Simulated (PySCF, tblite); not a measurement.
**C6H10FN: geometry, infrared bands and NMR shifts**

What infrared bands and NMR shifts should C6H10FN (`C/N=C\[C@H](C)/C=C\F`) show?

Programs: tblite 0.8.0 and PySCF 2.14.0, with density-fitted response routines of our own. Each step states its level of theory. These are calculated values for one molecule in the gas phase, unless marked as measured. Atoms count from 0, in the outputs and in this text.

## Step 1: Starting geometry

18 atoms, charge 0, multiplicity 1; geometry from: force field or distance geometry start.

Bonds of the start (Å): C0–N1 1.45, N1–C2 1.28, C2–C3 1.54, C3–C4 1.52, C3–C5 1.51, C5–C6 1.33, C6–F7 1.34, C0–H8 1.09, C0–H9 1.10, C0–H10 1.08, C2–H11 1.11, C3–H12 1.08, C4–H13 1.08, C4–H14 1.10, C4–H15 1.10, C5–H16 1.09, C6–H17 1.09.

## Step 2: Geometry optimisation with GFN2-xTB

What the job is given:

```
{"job": {"kind": "relax", "xc": "GFN2-xTB", "basis": "xTB"}, "charge": 0, "multiplicity": 1}
C      2.343000    -0.721200    -0.184500
N      1.793700    -0.370800     1.114900
C      0.628700     0.141900     1.196300
C     -0.329300     0.474200     0.040900
C     -0.951900     1.838800     0.286500
C     -1.388200    -0.608500     0.023300
C     -1.572200    -1.436300    -1.004000
F     -0.820300    -1.372000    -2.113300
H      2.516200     0.173000    -0.788000
H      1.678600    -1.414900    -0.717400
H      3.296500    -1.219500    -0.053100
H      0.237300     0.364900     2.208800
H      0.211600     0.496300    -0.888200
H     -1.505900     1.881400     1.218400
H     -1.640600     2.110100    -0.531600
H     -0.176500     2.612800     0.339500
H     -2.019100    -0.710300     0.904200
H     -2.310400    -2.233500    -1.064200
```

Started as:

```bash
> OMP_NUM_THREADS=1 python probes_run.py task.json out
```

This one command runs all jobs of the session in turn.

Standard output:

```text
step      E/eV     max force
  0    -695.09197    1.397
  1    -695.13325    1.179
  2    -695.15053    0.303
  3    -695.15818    0.265
  4    -695.16689    0.181
  5    -695.16870    0.143
  6    -695.17094    0.105
  7    -695.17226    0.092
  8    -695.17307    0.079
  9    -695.17358    0.073
 10    -695.17424    0.078
 11    -695.17489    0.099
 12    -695.17552    0.076
 13    -695.17615    0.066
 14    -695.17694    0.064
 15    -695.17789    0.094
 16    -695.17881    0.095
 17    -695.17948    0.056
 18    -695.17994    0.044
 19    -695.18031    0.042
 20    -695.18063    0.046
 21    -695.18086    0.032
 22    -695.18104    0.033
 23    -695.18121    0.033
 24    -695.18136    0.032
 25    -695.18147    0.023
 26    -695.18155    0.020
 27    -695.18163    0.023
 28    -695.18171    0.022
 29    -695.18178    0.022
 30    -695.18184    0.020
 31    -695.18191    0.021
 32    -695.18198    0.024
 33    -695.18204    0.023
 34    -695.18209    0.021
 35    -695.18214    0.016
 36    -695.18218    0.023
 37    -695.18224    0.021
 38    -695.18229    0.017
 39    -695.18234    0.017
 40    -695.18241    0.024
 41    -695.18251    0.033
 42    -695.18261    0.027
 43    -695.18269    0.026
 44    -695.18275    0.027
 45    -695.18282    0.026
 46    -695.18292    0.035
 47    -695.18303    0.029
 48    -695.18314    0.023
 49    -695.18323    0.027
 50    -695.18336    0.036
 51    -695.18354    0.042
 52    -695.18374    0.041
 53    -695.18392    0.034
 54    -695.18408    0.035
 55    -695.18425    0.036
 56    -695.18440    0.032
 57    -695.18449    0.022
 58    -695.18453    0.011
 59    -695.18455    0.011
 60    -695.18457    0.011
 61    -695.18459    0.011
 62    -695.18460    0.010
 63    -695.18462    0.010
 64    -695.18464    0.012
 65    -695.18467    0.015
 66    -695.18470    0.018
 67    -695.18474    0.014
 68    -695.18477    0.016
 69    -695.18481    0.015
 70    -695.18484    0.013
 71    -695.18487    0.012
 72    -695.18488    0.009
```

Step by step: (not every step is listed)

```tsv
step	energy from step 0 (eV)	largest force (eV/Å)
0	0.0000	1.3975
1	-0.0413	1.1789
2	-0.0586	0.3026
3	-0.0662	0.2648
4	-0.0749	0.1806
5	-0.0767	0.1431
6	-0.0790	0.1052
7	-0.0803	0.0925
8	-0.0811	0.0789
13	-0.0842	0.0664
18	-0.0880	0.0444
23	-0.0892	0.0333
28	-0.0897	0.0217
33	-0.0901	0.0235
38	-0.0903	0.0171
43	-0.0907	0.0258
48	-0.0912	0.0234
53	-0.0919	0.0335
58	-0.0926	0.0108
63	-0.0927	0.0103
67	-0.0928	0.0140
68	-0.0928	0.0156
69	-0.0928	0.0146
70	-0.0929	0.0134
71	-0.0929	0.0121
72	-0.0929	0.0092
```

Distances of close pairs at the start and the end, largest changes first:

```tsv
bond	before (Å)	after (Å)	change (Å)
N1–C2	1.275	1.252	-0.024
C2–H11	1.108	1.086	-0.022
C2–C3	1.537	1.518	-0.020
C3–H12	1.075	1.093	+0.018
C0–N1	1.454	1.437	-0.016
C3–C5	1.515	1.499	-0.015
C4–H14	1.103	1.088	-0.015
C5–C6	1.332	1.321	-0.012
```

The end geometry stands in the next job.

## Step 3: Vibrational analysis with GFN2-xTB

What the job is given:

```
{"job": {"kind": "ir", "xc": "GFN2-xTB", "basis": "xTB"}, "charge": 0, "multiplicity": 1}
C      2.338716    -0.761534    -0.209751
N      1.747557    -0.387482     1.045640
C      0.620440     0.149873     1.134707
C     -0.355878     0.519563     0.033186
C     -0.991647     1.876671     0.335062
C     -1.396006    -0.558961    -0.013348
C     -1.504562    -1.469546    -0.963583
F     -0.678959    -1.501934    -2.028733
H      2.626959     0.125617    -0.779277
H      1.670980    -1.363793    -0.829427
H      3.236554    -1.337388     0.012419
H      0.280500     0.376513     2.140921
H      0.168878     0.561595    -0.924903
H     -1.519265     1.848583     1.286478
H     -1.700092     2.143743    -0.446317
H     -0.225455     2.647157     0.386713
H     -2.091095    -0.600193     0.811148
H     -2.236384    -2.262168    -1.002593
```

Standard output:

```text
mode    cm-1     km/mol
  1     -34.4      1.40
  2      33.8      2.51
  3      59.4      0.36
  4     167.0      1.24
  5     185.7      5.43
  6     200.9      0.29
  7     225.1      2.41
  8     262.0      5.51
  9     403.8      4.96
 10     459.1      5.86
 11     521.1      1.97
 12     604.7     13.54
 13     654.7      5.57
 14     778.0     19.43
 15     854.6      2.54
 16     869.4      1.75
 17     908.5     17.92
 18     939.5     22.91
 19    1013.5     91.09
 20    1022.4     31.20
 21    1076.2      0.18
 22    1095.4      1.11
 23    1109.2      7.86
 24    1132.6     16.03
 25    1142.5     15.13
 26    1206.4      7.13
 27    1247.7      1.67
 28    1277.2      7.58
 29    1320.7     37.68
 30    1339.5     13.71
 31    1384.3      7.87
 32    1409.6      1.62
 33    1468.0      3.09
 34    1487.5      6.39
 35    1496.0      4.66
 36    1498.5      3.11
 37    1712.2     57.73
 38    1755.1    129.49
 39    2958.9     26.02
 40    2969.3      6.62
 41    2973.5     18.85
 42    3005.2     43.33
 43    3013.9     29.89
 44    3029.2     45.35
 45    3032.1     30.39
 46    3038.7     24.77
 47    3082.1      5.43
 48    3098.2     38.50
```

Which atoms move in the most intense modes:

```tsv
cm⁻¹	km/mol	atoms
1014	91.1	F7 28 %, C6 26 %, H16 21 %
1022	31.2	C0 40 %, N1 26 %, H11 10 %
1321	37.7	H12 24 %, H11 18 %, H16 15 %, H17 11 %
1712	57.7	C5 48 %, C6 45 %
1755	129.5	C2 50 %, N1 45 %
3005	43.3	H11 89 %
3029	45.4	H13 76 %, H14 13 %
3098	38.5	H16 71 %, H17 21 %
```

## Step 4: Chemical shifts: PBE0/pcSseg-1

Settings changed since step 3:

```diff
@@ -1,2 +1,2 @@
-{"job": {"kind": "ir", "xc": "GFN2-xTB", "basis": "xTB"}, "charge": 0, "multiplicity": 1}
+{"job": {"kind": "nmr", "xc": "PBE0", "basis": "pcSseg-1"}, "charge": 0, "multiplicity": 1}
 C      2.338716    -0.761534    -0.209751
```

Level: GIAO PBE0/pcSseg-1 NMR shielding, non-relativistic, gas phase.

Standard output:

```text
coarse grid: 14864 points
cycle   1  E = -388.5912529420  dE =  9.585e-01  |g| = 5.381e-01  |ddm| = 3.662e+00
cycle   2  E = -388.5483482277  dE =  4.290e-02  |g| = 7.307e-01  |ddm| = 1.078e+00
cycle   3  E = -388.6514995647  dE = -1.032e-01  |g| = 1.106e-01  |ddm| = 6.255e-01
cycle   4  E = -388.6536226390  dE = -2.123e-03  |g| = 5.255e-02  |ddm| = 1.054e-01
cycle   5  E = -388.6541650578  dE = -5.424e-04  |g| = 1.644e-02  |ddm| = 5.355e-02
cycle   6  E = -388.6542235986  dE = -5.854e-05  |g| = 4.570e-03  |ddm| = 1.530e-02
cycle   7  E = -388.6542278464  dE = -4.248e-06  |g| = 1.572e-03  |ddm| = 4.467e-03
final grid: 143568 points
cycle   8  E = -388.7087104815  dE = -6.788e-05  |g| = 8.237e-03  |ddm| = 4.100e-02
cycle   9  E = -388.7087088021  dE =  1.679e-06  |g| = 8.893e-03  |ddm| = 1.437e-02
cycle  10  E = -388.7087275438  dE = -1.874e-05  |g| = 1.122e-03  |ddm| = 7.084e-03
cycle  11  E = -388.7087277368  dE = -1.930e-07  |g| = 3.832e-04  |ddm| = 1.017e-03
cycle  12  E = -388.7087277603  dE = -2.354e-08  |g| = 1.626e-04  |ddm| = 3.957e-04
cycle  13  E = -388.7087277655  dE = -5.164e-09  |g| = 4.443e-05  |ddm| = 1.652e-04
cycle  14  E = -388.7087277659  dE = -3.637e-10  |g| = 1.335e-05  |ddm| = 4.229e-05
converged SCF energy = -388.7087277659

GIAO shielding tensors (ppm)
atom      isotropic    diamagn.    paramagn.     s11        s22        s33       span
  0 C      147.823     250.147    -102.324    132.903    133.653    176.913     44.010
  1 N     -106.799     326.661    -433.460   -471.518   -125.955    277.076    748.595
  2 C       16.003     254.152    -238.150    -94.549     42.403    100.154    194.703
  3 C      154.566     248.184     -93.618    131.262    160.638    171.797     40.535
  4 C      166.772     246.755     -79.983    157.383    157.648    185.284     27.902
  5 C       67.456     260.297    -192.841    -43.008     99.223    146.154    189.162
  6 C       30.004     245.626    -215.622    -59.488     69.773     79.727    139.214
  7 F      300.154     476.721    -176.567    200.232    284.824    415.407    215.175
  8 H       28.544      31.061      -2.517     25.145     27.775     32.713      7.568
  9 H       28.326      32.332      -4.006     23.446     29.559     31.973      8.527
 10 H       27.587      28.971      -1.384     23.932     26.853     31.976      8.044
 11 H       24.259      32.012      -7.753     21.905     22.880     27.992      6.087
 12 H       27.968      34.405      -6.437     26.038     26.688     31.177      5.139
 13 H       30.597      30.587       0.010     27.059     28.759     35.973      8.915
 14 H       30.527      29.513       1.014     26.424     28.548     36.609     10.185
 15 H       30.549      29.957       0.592     25.920     28.218     37.509     11.589
 16 H       26.960      32.777      -5.817     25.264     25.751     29.863      4.598
 17 H       24.909      28.192      -3.283     21.794     25.592     27.339      5.545
```

It took 50 s on 1 thread of Arm Neoverse N1, shared host; peak memory 0.84 GiB.

The references, computed at this level on geometries of the same kind, shield at (ppm): ¹H TMS 31.72, ¹³C TMS 186.9, ¹⁹F CFCl3 170.9, ¹⁵N NH3 267.7. Their shielding less the atom's gives the shift. The references are single molecules in the gas phase, so shifts against H2O, NH3 or PH3 are not on the usual liquid scales. Atoms listed in one row are averaged.

```tsv
atoms	environment	σ (ppm)	δ (ppm)	δ scaled to CDCl3
C2	C=N carbon	16.0	170.9	164.9
C6	alkene CH	30.0	156.9	151.2
C5	alkene CH	67.5	119.5	114.7
C0	methyl carbon bonded to N	147.8	39.1	36.2
C3	allylic sp3 CH	154.6	32.4	29.7
C4	methyl carbon	166.8	20.2	17.8
H11	hydrogen on a C=N carbon	24.26	7.46	7.14
H17	hydrogen on an alkene CH	24.91	6.81	6.52
H16	hydrogen on an alkene CH	26.96	4.76	4.59
H12	hydrogen on an allylic sp3 CH	27.97	3.75	3.64
H8, H9, H10	hydrogen on a methyl carbon bonded to N	28.15	3.56	3.47
H13, H14, H15	hydrogen on a methyl carbon	30.56	1.16	1.20
N1	imine nitrogen	-106.8	374.5	–
F7	vinylic fluorine	300.2	-129.2	–
```


Charges from the same density, by scheme (e):

```tsv
atoms	Mulliken	IAO	Hirshfeld	ESP fit
C0	-0.14	-0.32	-0.08	0.22
N1	-0.41	-0.27	-0.16	-0.58
C2	0.15	0.03	0.04	0.21
C3	-0.37	-0.15	-0.03	0.68
C4	-0.19	-0.41	-0.11	-0.71
C5	-0.21	-0.20	-0.07	-0.62
C6	0.28	0.13	0.04	0.16
F7	-0.28	-0.28	-0.08	-0.19
```

Mayer bond orders: C0–N1 0.97, N1–C2 2.02, C2–C3 0.94, C3–C4 1.03, C3–C5 0.97, C5–C6 1.88, C6–F7 0.94.

## Step 5: Results

| quantity | value |
| --- | --- |
| strongest single infrared mode (GFN2-xTB) | 1755 cm⁻¹, 129 km/mol |
| zero-point energy (GFN2-xTB) | 92.2 kcal/mol |
| ¹³C shifts against TMS (PBE0/pcSseg-1) | 170.9, 156.9, 119.5, 39.1, 32.4, 20.2 ppm |
| ¹H shifts against TMS (PBE0/pcSseg-1) | 7.46, 6.81, 4.76, 3.75, 3.56, 1.16 ppm |
| ¹⁵N shifts against NH3 (PBE0/pcSseg-1) | 374.5 ppm |
| ¹⁹F shifts against CFCl3 (PBE0/pcSseg-1) | -129.2 ppm |

In words: Relaxing lowered the energy by 0.093 eV in 72 steps; the bonded pair that moved most is N1–C2 (with another pair as far), from 1.275 to 1.252 Å. The lowest mode is imaginary (34i cm⁻¹), so the xTB geometry is not a minimum. The strongest single mode, at 1755 cm⁻¹, moves mainly C2 and N1. GFN2-xTB is a fitted tight-binding method: band positions and strengths are rough. Its intensities can rank the bands wrongly. At PBE0/pcSseg-1: The widest tensor belongs to N1: span 749 ppm, with a paramagnetic part of -433 ppm.
